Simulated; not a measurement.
# CH4GeO: active-space calculation, by script

Aim: an active-space calculation, for CH4GeO, run from a script.

Program: an electronic-structure code, driven from Python. Level of theory: SC-NEVPT2/def2-SVP. These are calculated values, not measurements.

### Step 1. The system

Bond lengths: C1–Ge2 1.892 Å, Ge2–O3 1.770 Å, C1–H4 1.061 Å, C1–H5 1.169 Å, C1–H6 1.116 Å, O3–H7 0.993 Å. Angles: C1–Ge2–O3 107.5°, Ge2–C1–H4 109.8°, Ge2–C1–H5 109.6°, Ge2–C1–H6 112.5°, H4–C1–H5 106.8°, H4–C1–H6 112.6°, H5–C1–H6 105.2°, Ge2–O3–H7 106.1°.

The script holds or builds the structure itself.

### Step 2. The code

The input, cas.py:

```python
"""Active-space calculation on CH4GeO."""

import dft as az

GEOMETRY = """
C    -0.75370    0.38750   -0.33470
Ge    1.13290    0.31550   -0.45090
O     1.66110   -1.14940    0.39080
H    -1.17670   -0.45410   -0.82370
H    -1.14590    1.33600   -0.89490
H    -1.11300    0.49930    0.71590
H     1.45650   -1.00290    1.35180
"""

molecule = az.Crystal.molecule()
for line in GEOMETRY.strip().splitlines():
    symbol, *xyz = line.split()
    molecule = molecule.atom(symbol, [float(v) for v in xyz])

calc = (
    molecule.calculation()
    .basis(gaussian="def2-SVP")
    .accuracy("high")
    .scf(lower_state_search="off")
    .correlation(active_electrons=4, active_orbitals=5)
)
for method in ["sc_nevpt2"]:
    data = (calc if method is None else calc.correlation(method)).run(threads=1).report
    space = data["configurations"]
    state = space["states"][0]
    print(method or "casscf", f"total {data['free_energy_ev'] / 27.211386246:.6f} Ha, active-space state {state['energy']['hartree']:.6f} Ha, mean field {data['reference_energy_ev'] / 27.211386246:.6f} Ha")
    print("  determinants", state["n_determinants"], " natural occupations", [round(n, 3) for n in space["natural_occupations"]])
print("effectively unpaired electrons, sum of min(n, 2 - n):", round(sum(min(n, 2 - n) for n in space["natural_occupations"]), 3))
```

### Step 3. What the engine is handed

The engine receives this input:

```yaml
crystal:
  periodic: [false, false, false]
  atoms:
    - { symbol: C, position_ang: [-0.7537, 0.3875, -0.3347] }
    - { symbol: Ge, position_ang: [1.1329, 0.3155, -0.4509] }
    - { symbol: O, position_ang: [1.6611, -1.1494, 0.3908] }
    - { symbol: H, position_ang: [-1.1767, -0.4541, -0.8237] }
    - { symbol: H, position_ang: [-1.1459, 1.336, -0.8949] }
    - { symbol: H, position_ang: [-1.113, 0.4993, 0.7159] }
    - { symbol: H, position_ang: [1.4565, -1.0029, 1.3518] }
accuracy: high
basis:
  gaussian:
    orbitals: def2-SVP
correlation:
  method: sc_nevpt2
  active_space:
    window:
      electrons: 4
      orbitals: 5
scf:
  lower_state_search: "off"
```

### Step 4. Running it

The run is started by

```sh
$ python cas.py
```

What it wrote:

```text
sc_nevpt2 total -2190.595933 Ha, active-space state -2190.091343 Ha, mean field -2190.048590 Ha
  determinants 100  natural occupations [1.983, 1.913, 0.07, 0.025, 0.01]
effectively unpaired electrons, sum of min(n, 2 - n): 0.208
```

Run time: 11 s. Hardware: 1 thread of Arm Neoverse V2, shared host; peak memory 0.34 GiB.

### Step 5. Size and end state of the run

The report of the run holds:

```csv
item,value
SCF cycles in all,13
orbitals,80
total energy (eV),-59609.15204
```

### Step 6. Outcome

| quantity | value |
| --- | --- |
| total energy | -59609.1520 eV |
| natural occupations | 1.983, 1.913, 0.07, 0.025, 0.01 |

In words: The natural occupations stay near whole numbers, so one determinant describes the state well. The geometry is a force-field or estimated start, not a minimum of this method, and the basis set is short of its limit. The active space starts as a window about the frontier orbitals and is then optimised, not chosen by chemistry.
